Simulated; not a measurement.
**I- + LiH (LiHI−): an exchange reaction of three atoms**

A grid of calculations on I- + LiH (the system I + HLi), charge −1, to see where the energy is lowest and how it rises around there.

Method: RHF/def2-TZVPD; program: unnamed code.

**1. The part I− alone**

The input, input.yaml:

```yaml
crystal:
  periodic: [false, false, false]
  atoms:
    - { symbol: I, position_ang: [0.0, 0.0, 0.0] }
total_charge: -1
basis:
  gaussian: { orbitals: def2-TZVPD }
hamiltonian:
  xc: hf
```

On the command line:

```console
> dft run input.yaml --threads 1 --pin off --max-ram 2560MiB --backend cpu --events-out ev --progress --plain --runs-dir out
```

The log of the run:

```text
Warning: RAYON_NUM_THREADS=1 ignored (pool sized by the plan → 1); use --threads N
Engine: dft, aarch64-unknown-linux-gnu
Functional definition: HF
  exchange = exact_x
  correlation = 0
474 factors; their error is unknown
mean field evaluation 1: about -8073.6406 eV, gradient 1.1e1 eV
mean field evaluation 2: about -8073.7779 eV, gradient 5.5e0 eV
mean field evaluation 4: about -8073.8115 eV, gradient 1.9e-1 eV
mean field evaluation 8: about -8074.8030 eV, gradient 2.0e-1 eV
mean field evaluation 16: about -8074.8029 eV, gradient 1.9e-5 eV
mean field -8074.80291143 eV, -296.7435336971 hartree, gradient 1.9e-5 eV, S^2 0.000000; 0 other end points of the search recorded, 0 dependent functions left out
reference -8074.80291143 eV, -296.7435336971 hartree; 13, 13 occupied and 46, 46 virtual orbitals, 474 factors
Total energy: -8074.80291143 eV, -296.7435336971 hartree
```

Run time: 0.63 s. Hardware: 1 thread of Arm Neoverse V2, shared host; peak memory 0.075 GiB.

**2. The part LiH alone**

The input, input.yaml:

```yaml
crystal:
  periodic: [false, false, false]
  atoms:
    - { symbol: Li, position_ang: [0.0, 0.0, 0.0] }
    - { symbol: H, position_ang: [1.59, 0.0, 0.0] }
basis:
  gaussian: { orbitals: def2-TZVPD }
hamiltonian:
  xc: hf
output:
  forces: true
relax:
  f_tol: 0.003
  max_steps: 120
```

On the command line:

```console
> dft run input.yaml --threads 1 --pin off --max-ram 2560MiB --backend cpu --events-out ev --progress --plain --runs-dir out
```

The log of the run, shortened:

```text
Warning: RAYON_NUM_THREADS=1 ignored (pool sized by the plan → 1); use --threads N
[...]
Functional definition: HF
[...]
232 factors; their error is unknown
[...]
mean field -217.30639903 eV, -7.9858628687 hartree, gradient 1.7e-5 eV, S^2 0.000000; 0 other end points of the search recorded, 0 dependent functions left out
[...]
reference -217.30639903 eV, -7.9858628687 hartree; 2, 2 occupied and 24, 24 virtual orbitals, 232 factors
relax step   1: F+E_penalty+E_count = -217.30639903 eV  Δ(F+E_penalty+E_count) = +0.000e0 eV  max|allowed force component| = 9.114e-2 eV/Å  Δτ_max = 0.0000 Å  (22 SCF iters, accepted)
[...]
relax step   2: F+E_penalty+E_count = -217.30699873 eV  Δ(F+E_penalty+E_count) = -5.997e-4 eV  max|allowed force component| = 2.956e-3 eV/Å  Δτ_max = 0.0064 Å  (18 SCF iters, accepted)
232 factors; their error is unknown
mean field -217.30699873 eV, -7.9858849072 hartree, gradient 7.0e-6 eV, S^2 0.000000; 1 other end points of the search recorded, 0 dependent functions left out
[...]
reference -217.30699873 eV, -7.9858849072 hartree; 2, 2 occupied and 24, 24 virtual orbitals, 232 factors
Total energy: -217.30699873 eV, -7.9858849072 hartree
Atom 0 at    -0.006418     0.000000    -0.000000 Å, force    -0.002956     0.000000    -0.000000 eV/Å
Atom 1 at     1.596418    -0.000000     0.000000 Å, force     0.002956    -0.000000     0.000000 eV/Å
Dipole moment:    -1.246509    -0.000000    -0.000000 e Å
```

It took 0.14 s on 1 thread of Arm Neoverse V2, shared host; peak memory 0.073 GiB.

Step by step:

| step | energy from step 1 (eV) | largest force component (eV/Å) |
| --- | --- | --- |
| 1 | 0.0000 | 0.0911 |
| 2 | -0.0006 | 0.0030 |

The bond:

| bond | before (Å) | after (Å) | change (Å) |
| --- | --- | --- | --- |
| Li1–H2 | 1.590 | 1.603 | +0.013 |

**3. The grid**

First coordinate, distance I1–Li2: 17 values from 2.136 to 4.136 Å. Second coordinate, distance Li2–H3: 17 values from 1.272 to 3.272 Å.

Nothing else is relaxed (the angle I1–Li2–H3 is fixed at 160 degrees). Energies count from I with charge -1 far from the relaxed LiH (each part in its own basis).

Below, 3 of the grid's runs; all are launched alike.

**4. Point distance I1–Li2 = 2.695 Å, distance Li2–H3 = 1.713 Å**

The input, input.yaml:

```yaml
crystal:
  periodic: [false, false, false]
  atoms:
    - { symbol: I, position_ang: [-2.695, 0.0, 0.0] }
    - { symbol: Li, position_ang: [0.0, 0.0, 0.0] }
    - { symbol: H, position_ang: [1.609693, 0.585881, 0.0] }
total_charge: -1
basis:
  gaussian: { orbitals: def2-TZVPD }
hamiltonian:
  xc: hf
output:
  forces: true
```

On the command line:

```console
> dft run input.yaml --threads 1 --pin off --max-ram 2560MiB --backend cpu --events-out ev --progress --plain --runs-dir out
```

The log of the run, shortened:

```text
Warning: RAYON_NUM_THREADS=1 ignored (pool sized by the plan → 1); use --threads N
[...]
Functional definition: HF
[...]
757 factors; their error is unknown
[...]
mean field -8293.65778497 eV, -304.7863019546 hartree, gradient 1.3e-5 eV, S^2 0.000000; 0 other end points of the search recorded, 0 dependent functions left out
[...]
reference -8293.65778497 eV, -304.7863019546 hartree; 15, 15 occupied and 70, 70 virtual orbitals, 757 factors
Total energy: -8293.65778497 eV, -304.7863019546 hartree
Atom 0 at    -2.695000     0.000000     0.000000 Å, force     0.128455    -0.097980     0.000000 eV/Å
Atom 1 at     0.000000     0.000000     0.000000 Å, force    -0.121991     0.264373    -0.000000 eV/Å
Atom 2 at     1.609693     0.585881     0.000000 Å, force    -0.006464    -0.166393    -0.000000 eV/Å
Dipole moment:    -1.566657    -0.401654     0.000000 e Å
```

It took 0.53 s on 1 thread of Arm Neoverse V2, shared host; peak memory 0.11 GiB.

Energy on the map's scale: −149 kJ/mol.

**5. Point distance I1–Li2 = 3.222 Å, distance Li2–H3 = 2.799 Å**

The input, input.yaml:

```yaml
crystal:
  periodic: [false, false, false]
  atoms:
    - { symbol: I, position_ang: [-3.222, 0.0, 0.0] }
    - { symbol: Li, position_ang: [0.0, 0.0, 0.0] }
    - { symbol: H, position_ang: [2.6302, 0.957314, 0.0] }
total_charge: -1
basis:
  gaussian: { orbitals: def2-TZVPD }
hamiltonian:
  xc: hf
output:
  forces: true
```

On the command line:

```console
> dft run input.yaml --threads 1 --pin off --max-ram 2560MiB --backend cpu --events-out ev --progress --plain --runs-dir out
```

The log of the run, shortened:

```text
Warning: RAYON_NUM_THREADS=1 ignored (pool sized by the plan → 1); use --threads N
[...]
Functional definition: HF
[...]
757 factors; their error is unknown
[...]
mean field -8292.34628482 eV, -304.7381052131 hartree, gradient 7.0e-6 eV, S^2 0.000000; 0 other end points of the search recorded, 0 dependent functions left out
[...]
reference -8292.34628482 eV, -304.7381052131 hartree; 15, 15 occupied and 70, 70 virtual orbitals, 757 factors
Total energy: -8292.34628482 eV, -304.7381052131 hartree
Atom 0 at    -3.222000     0.000000     0.000000 Å, force     0.794777    -0.069507    -0.000000 eV/Å
Atom 1 at     0.000000     0.000000     0.000000 Å, force     0.206131     0.518954     0.000000 eV/Å
Atom 2 at     2.630200     0.957314     0.000000 Å, force    -1.000908    -0.449447     0.000000 eV/Å
Dipole moment:    -2.355819    -0.679888    -0.000000 e Å
```

It took 0.52 s on 1 thread of Arm Neoverse V2, shared host; peak memory 0.11 GiB.

Energy on the map's scale: −23 kJ/mol.

**6. The run at distance I1–Li2 = 2.466 Å, distance Li2–H3 = 2.358 Å**

The input, input.yaml:

```yaml
crystal:
  periodic: [false, false, false]
  atoms:
    - { symbol: I, position_ang: [-2.466, 0.0, 0.0] }
    - { symbol: Li, position_ang: [0.0, 0.0, 0.0] }
    - { symbol: H, position_ang: [2.215795, 0.806483, 0.0] }
total_charge: -1
basis:
  gaussian: { orbitals: def2-TZVPD }
hamiltonian:
  xc: hf
output:
  forces: true
```

On the command line:

```console
> dft run input.yaml --threads 1 --pin off --max-ram 2560MiB --backend cpu --events-out ev --progress --plain --runs-dir out
```

The log of the run, shortened:

```text
Warning: RAYON_NUM_THREADS=1 ignored (pool sized by the plan → 1); use --threads N
[...]
Functional definition: HF
[...]
757 factors; their error is unknown
[...]
mean field -8293.14983175 eV, -304.7676350180 hartree, gradient 1.3e-5 eV, S^2 0.000000; 0 other end points of the search recorded, 0 dependent functions left out
[...]
reference -8293.14983175 eV, -304.7676350180 hartree; 15, 15 occupied and 70, 70 virtual orbitals, 757 factors
Total energy: -8293.14983175 eV, -304.7676350180 hartree
Atom 0 at    -2.466000     0.000000     0.000000 Å, force    -0.495569    -0.104796     0.000000 eV/Å
Atom 1 at     0.000000     0.000000     0.000000 Å, force     1.391243     0.547424    -0.000000 eV/Å
Atom 2 at     2.215795     0.806483     0.000000 Å, force    -0.895674    -0.442628     0.000000 eV/Å
Dipole moment:    -2.116243    -0.564627     0.000000 e Å
```

It took 0.53 s on 1 thread of Arm Neoverse V2, shared host; peak memory 0.11 GiB.

Energy on the map's scale: −100 kJ/mol.

**7. All points together**

289 points were computed. Energies in kJ/mol, from I with charge -1 far from the relaxed LiH (each part in its own basis); the table lists every other line.

```csv
"distance Li2–H3 (Å) ↓, distance I1–Li2 (Å) →",2.136,2.270,2.466,2.695,2.948,3.222,3.512,3.817,4.136
3.272,29,−2,−20,−16,0,23,47,70,90
2.953,5,−27,−45,−43,−28,−7,16,37,56
2.648,−20,−53,−73,−72,−59,−39,−18,2,19
2.358,−45,−79,−100,−101,−90,−72,−52,−34,−17
2.084,−69,−103,−125,−128,−118,−101,−84,−67,−51
1.831,−84,−119,−142,−146,−137,−122,−106,−90,−76
1.602,−82,−118,−142,−147,−140,−126,−111,−96,−83
1.406,−56,−91,−116,−122,−115,−103,−89,−75,−62
1.272,−13,−48,−73,−79,−73,−61,−47,−34,−22
```

The largest force on an atom (eV/Å) at each point:

```
distance Li2–H3 (Å) ↓, distance I1–Li2 (Å) →  2.136  2.270  2.466  2.695  2.948  3.222  3.512  3.817  4.136
                                       3.272   3.96   2.39   1.09   0.83   0.88   0.93   0.97   1.01   1.05
                                       2.953   4.11   2.55   1.26   0.94   0.99   1.04   1.10   1.14   1.18
                                       2.648   4.25   2.70   1.41   1.03   1.08   1.14   1.20   1.25   1.29
                                       2.358   4.33   2.78   1.50   1.05   1.11   1.17   1.23   1.28   1.33
                                       2.084   4.25   2.71   1.43   0.93   0.99   1.05   1.11   1.16   1.21
                                       1.831   3.87   2.33   1.05   0.50   0.56   0.62   0.67   0.72   0.76
                                       1.602   3.59   2.03   0.68   0.66   0.95   0.99   0.92   0.81   0.69
                                       1.406   3.59   2.38   2.37   2.37   2.67   2.72   2.67   2.57   2.47
                                       1.272   4.44   4.46   4.46   4.46   4.77   4.83   4.79   4.70   4.61
```

**8. Summary of results**

| quantity | value |
| --- | --- |
| lowest point | distance I1–Li2 = 2.695 Å, distance Li2–H3 = 1.713 Å, −149 kJ/mol |
| highest computed point | distance I1–Li2 = 4.136 Å, distance Li2–H3 = 3.272 Å, 240 kJ/mol above the lowest |
| largest force on an atom (eV/Å) | 0.29 at distance I1–Li2 = 2.695 Å, distance Li2–H3 = 1.713 Å to 4.83 at distance I1–Li2 = 3.222 Å, distance Li2–H3 = 1.272 Å; 0.29 at the lowest point |
| time for the whole task | 2.6 min on 1 thread, shared host |

The lowest computed point is at distance I1–Li2 = 2.695 Å, distance Li2–H3 = 1.713 Å, −149 kJ/mol from I with charge -1 far from the relaxed LiH (each part in its own basis). It is the only kind of minimum in the scanned range. The highest computed point, distance I1–Li2 = 4.136 Å, distance Li2–H3 = 3.272 Å, lies 240 kJ/mol above the lowest. Round the minimum the two coordinates are nearly uncoupled. 
